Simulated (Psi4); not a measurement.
# SiCNF2 (SMILES N#C[Si](F)F) at UMP3/aug-cc-pVDZ

Aim: the vertical ionisation energy of SiCNF2 at UMP3/aug-cc-pVDZ, from 2 runs. Input form: a QCSchema input.

The results are computed with Psi4 1.11.

6 further runs of the same task are left out: 6 that didn't finish.

### 1 Starting point

SiCNF2: 5 atoms, total charge 0, spin state doublet. SMILES: `N#C[Si](F)F`. Geometry: relaxed at PBE0-D4/def2-TZVP.

Bond lengths: N1–C2 1.152 Å, C2–Si3 1.842 Å, Si3–F4 1.580 Å, Si3–F5 1.580 Å. Angles: N1–C2–Si3 172.4°, C2–Si3–F4 107.6°, C2–Si3–F5 107.6°, F4–Si3–F5 108.8°.

### 2 The energy at UMP3/aug-cc-pVDZ

Contents of cf2nsi.json:

```json
{
 "schema_name": "qcschema_input",
 "schema_version": 1,
 "molecule": {
  "schema_name": "qcschema_molecule",
  "schema_version": 2,
  "symbols": ["N", "C", "Si", "F", "F"],
  "geometry": [2.69493843, -2.0858797, 2.57815335, 1.40406651, -1.07034088, 1.14800862, -0.3643392, 0.40459036, -1.46170316, -3.12863057, -0.72263127, -1.43146754, -0.51192681, 3.33517764, -0.91141491],
  "molecular_charge": 0,
  "molecular_multiplicity": 2,
  "fix_symmetry": "c1",
  "fix_com": true,
  "fix_orientation": true
 },
 "driver": "energy",
 "model": {
  "method": "mp3",
  "basis": "aug-cc-pVDZ"
 },
 "keywords": {
  "reference": "uhf",
  "puream": true,
  "e_convergence": 1e-09,
  "d_convergence": 1e-08,
  "scf_type": "pk",
  "num_frozen_docc": 9,
  "maxiter": 100,
  "mp_type": "conv"
 }
}
```

Started as:

```sh
$ psi4 --qcschema cf2nsi.json -n 1 --memory 2200MB
```

stdout:

```text
[...]
  Running in c1 symmetry.
[...]
  Nuclear repulsion =  200.026103029571516
[...]
  Multiplicity = 2
[...]
  Nalpha       = 23
  Nbeta        = 22
[...]
    Number of basis functions: 119
[...]
   @UHF iter   1:  -580.07071180373316   -1.23383e+00   4.57568e-03 ADIIS/DIIS
[...]
   @UHF iter  23:  -580.24171753340715   -8.86757e-12   6.68919e-09 DIIS
[...]
   @S^2 Observed:                7.592304344E-01
[...]
    Orbital Energies [Eh]
    ---------------------
    Alpha Occupied:
       1A    -68.954181     2A    -26.354143     3A    -26.354137
       4A    -15.630802     5A    -11.293299     6A     -6.289586
       7A     -4.399818     8A     -4.394021     9A     -4.393042
      10A     -1.663112    11A     -1.643919    12A     -1.260464
      13A     -0.874373    14A     -0.773176    15A     -0.768289
      16A     -0.740129    17A     -0.709413    18A     -0.696166
      19A     -0.688394    20A     -0.596184    21A     -0.522633
      22A     -0.511771    23A     -0.428221
    Alpha Virtual:
      24A      0.041762    25A      0.043048    26A      0.049836
[...]
  @UHF Final Energy:  -580.24171753340715
   => Energetics <=
    Nuclear Repulsion Energy =            200.0261030295715159
    One-Electron Energy =               -1201.3045193882044259
    Two-Electron Energy =                 421.0366988252258693
    Total Energy =                       -580.2417175334071544
  UHF NO Occupations:
  HONO-2 :   21  A 1.9995688
  HONO-1 :   22  A 1.9962827
[...]
 Multipole Moments:
 ------------------------------------------------------------------------------------
     Multipole            Electronic (a.u.)      Nuclear  (a.u.)        Total (a.u.)
 ------------------------------------------------------------------------------------
 L = 1.  Multiply by 2.5417464519 to convert [e a0] to [Debye]
 Dipole X            :         10.4062608          -10.5767971           -0.1705364
 Dipole Y            :         -7.9202767            8.1539792            0.2337024
 Dipole Z            :         15.6489485          -16.6146611           -0.9657126
 Magnitude           :                                                    1.0081172
[...]
	SCS-MP2 Total Energy (a.u.)        :  -580.97655873293843
	SOS-MP2 Total Energy (a.u.)        :  -580.96209397630344
[...]
	SOS-PI-MP2 Total Energy (a.u.)     :  -581.01750754883392
[...]
	MP2 Total Energy (a.u.)            :  -581.00548824620819
[...]
	SCS-MP3 Total Energy (a.u.)        :  -580.97561561551333
[...]
	MP3 Total Energy (a.u.)            :  -581.00171577650781
[...]
```

The result, in JSON:

```text
{
 "driver": "energy",
 "model": {
  "method": "mp3",
  "basis": "aug-cc-pVDZ"
 },
 "success": true,
 "return_result": -581.0017157765078,
 "properties": {
  "calcinfo_nbasis": 119,
  "calcinfo_nmo": 119,
  "calcinfo_nalpha": 23,
  "calcinfo_nbeta": 22,
  "calcinfo_natom": 5,
  "nuclear_repulsion_energy": 200.02610302957152,
  "return_energy": -581.0017157765078,
  "scf_one_electron_energy": -1201.3045193882044,
  "scf_two_electron_energy": 421.03669882522587,
  "scf_dipole_moment": [-0.1705363655836294, 0.23370244324087253, -0.9657125976683929],
  "scf_total_energy": -580.2417175334072,
  "scf_iterations": 23,
  "mp2_same_spin_correlation_energy": -0.209634987496213,
  "mp2_opposite_spin_correlation_energy": -0.5541357253048274,
  "mp2_singles_energy": 0.0,
  "mp2_doubles_energy": -0.7637707128010404,
  "mp2_correlation_energy": -0.7637707128010334,
  "mp2_total_energy": -581.0054882462082
 }
}
```

It took 38 s on 1 thread of Intel Xeon 6975P-C (Granite Rapids), shared host; peak memory 1.5 GiB.

### 3 The singlet cation, same level

Contents of cf2nsi.json:

```json
{
 "schema_name": "qcschema_input",
 "schema_version": 1,
 "molecule": {
  "schema_name": "qcschema_molecule",
  "schema_version": 2,
  "symbols": ["N", "C", "Si", "F", "F"],
  "geometry": [2.69493843, -2.0858797, 2.57815335, 1.40406651, -1.07034088, 1.14800862, -0.3643392, 0.40459036, -1.46170316, -3.12863057, -0.72263127, -1.43146754, -0.51192681, 3.33517764, -0.91141491],
  "molecular_charge": 1,
  "molecular_multiplicity": 1,
  "fix_symmetry": "c1"
 },
 "driver": "energy",
 "model": {
  "method": "mp3",
  "basis": "aug-cc-pVDZ"
 },
 "keywords": {
  "puream": true,
  "e_convergence": 1e-09,
  "d_convergence": 1e-08,
  "scf_type": "pk",
  "num_frozen_docc": 9,
  "mp_type": "conv"
 }
}
```

Started as:

```sh
$ psi4 --qcschema cf2nsi.json -n 1 --memory 2200MB
```

stdout:

```text
[...]
  Running in c1 symmetry.
[...]
  Nuclear repulsion =  200.026103029571544
[...]
  Multiplicity = 1
[...]
  Nalpha       = 22
  Nbeta        = 22
[...]
    Number of basis functions: 119
[...]
   @RHF iter   1:  -579.68752627911306   -8.50641e-01   4.69973e-03 DIIS/ADIIS
[...]
   @RHF iter  13:  -579.84835373621604   -1.33014e-11   8.20751e-09 DIIS
[...]
    Orbital Energies [Eh]
    ---------------------
    Doubly Occupied:
       1A    -69.302828     2A    -26.615425     3A    -26.615415
       4A    -15.870958     5A    -11.530371     6A     -6.625625
       7A     -4.734401     8A     -4.732761     9A     -4.731667
      10A     -1.908651    11A     -1.888543    12A     -1.479724
      13A     -1.110693    14A     -1.011785    15A     -1.003777
      16A     -0.970898    17A     -0.941668    18A     -0.934844
      19A     -0.934472    20A     -0.805213    21A     -0.729241
      22A     -0.725535
[...]
  @RHF Final Energy:  -579.84835373621604
   => Energetics <=
    Nuclear Repulsion Energy =            200.0261030295715443
    One-Electron Energy =               -1189.3399178241775189
    Two-Electron Energy =                 409.4654610583897920
    Total Energy =                       -579.8483537362161542
[...]
 Multipole Moments:
 ------------------------------------------------------------------------------------
     Multipole            Electronic (a.u.)      Nuclear  (a.u.)        Total (a.u.)
 ------------------------------------------------------------------------------------
 L = 1.  Multiply by 2.5417464519 to convert [e a0] to [Debye]
 Dipole X            :         -1.0627504            1.5428249            0.4800745
 Dipole Y            :          1.0353779           -1.0932037           -0.0578257
 Dipole Z            :         -2.7314418            0.7669656           -1.9644762
 Magnitude           :                                                    2.0231119
[...]
	SCS-MP2 Total Energy (a.u.)        :  -580.59764880761702
	SOS-MP2 Total Energy (a.u.)        :  -580.58378200446737
[...]
	SOS-PI-MP2 Total Energy (a.u.)     :  -580.64035340971748
[...]
	MP2 Total Energy (a.u.)            :  -580.62538241391655
[...]
	SCS-MP3 Total Energy (a.u.)        :  -580.59497917354088
[...]
	MP3 Total Energy (a.u.)            :  -580.61470387761199
[...]
```

The result, in JSON:

```text
{
 "driver": "energy",
 "model": {
  "method": "mp3",
  "basis": "aug-cc-pVDZ"
 },
 "success": true,
 "return_result": -580.614703877612,
 "properties": {
  "calcinfo_nbasis": 119,
  "calcinfo_nmo": 119,
  "calcinfo_nalpha": 22,
  "calcinfo_nbeta": 22,
  "calcinfo_natom": 5,
  "nuclear_repulsion_energy": 200.02610302957154,
  "return_energy": -580.614703877612,
  "scf_one_electron_energy": -1189.3399178241775,
  "scf_two_electron_energy": 409.4654610583898,
  "scf_dipole_moment": [0.480074470280591, -0.05782574954934461, -1.964476155084216],
  "scf_total_energy": -579.848353736216,
  "scf_iterations": 13,
  "mp2_same_spin_correlation_energy": -0.21131462519942742,
  "mp2_opposite_spin_correlation_energy": -0.5657140525010385,
  "mp2_singles_energy": 0.0,
  "mp2_doubles_energy": -0.7770286777004658,
  "mp2_correlation_energy": -0.777028677700514,
  "mp2_total_energy": -580.6253824139166
 }
}
```

Wall time 20 s (1 thread of Intel Xeon 6975P-C (Granite Rapids), shared host); peak memory 1.5 GiB.

### 4 Results

Level: UMP3/aug-cc-pVDZ, 9 core orbitals frozen.

| quantity | value |
| --- | --- |
| doublet SiCNF2: total energy | -581.00172 Eh |
| doublet SiCNF2: HOMO energy (Hartree–Fock orbitals) (highest over α and β) | -11.65 eV |
| doublet SiCNF2: LUMO energy (Hartree–Fock orbitals) (lowest over α and β) | -0.21 eV |
| doublet SiCNF2: correlation energy (9 core orbitals frozen) | -760.0 mEh |
| doublet SiCNF2: ⟨S²⟩ of the reference determinant | 0.759 |
| singlet cation: total energy | -580.61470 Eh |
| singlet cation: HOMO energy (Hartree–Fock orbitals) | -19.74 eV |
| singlet cation: LUMO energy (Hartree–Fock orbitals) | -9.67 eV |
| singlet cation: HOMO–LUMO gap (Hartree–Fock orbitals) | 10.08 eV |
| singlet cation: correlation energy (9 core orbitals frozen) | -766.4 mEh |
| vertical ionisation energy (to the singlet cation) | 10.531 eV |

In words: Removing an electron at fixed nuclei costs 10.53 eV (1016 kJ/mol). Only the singlet of the ionised species was computed; a triplet could lie lower.
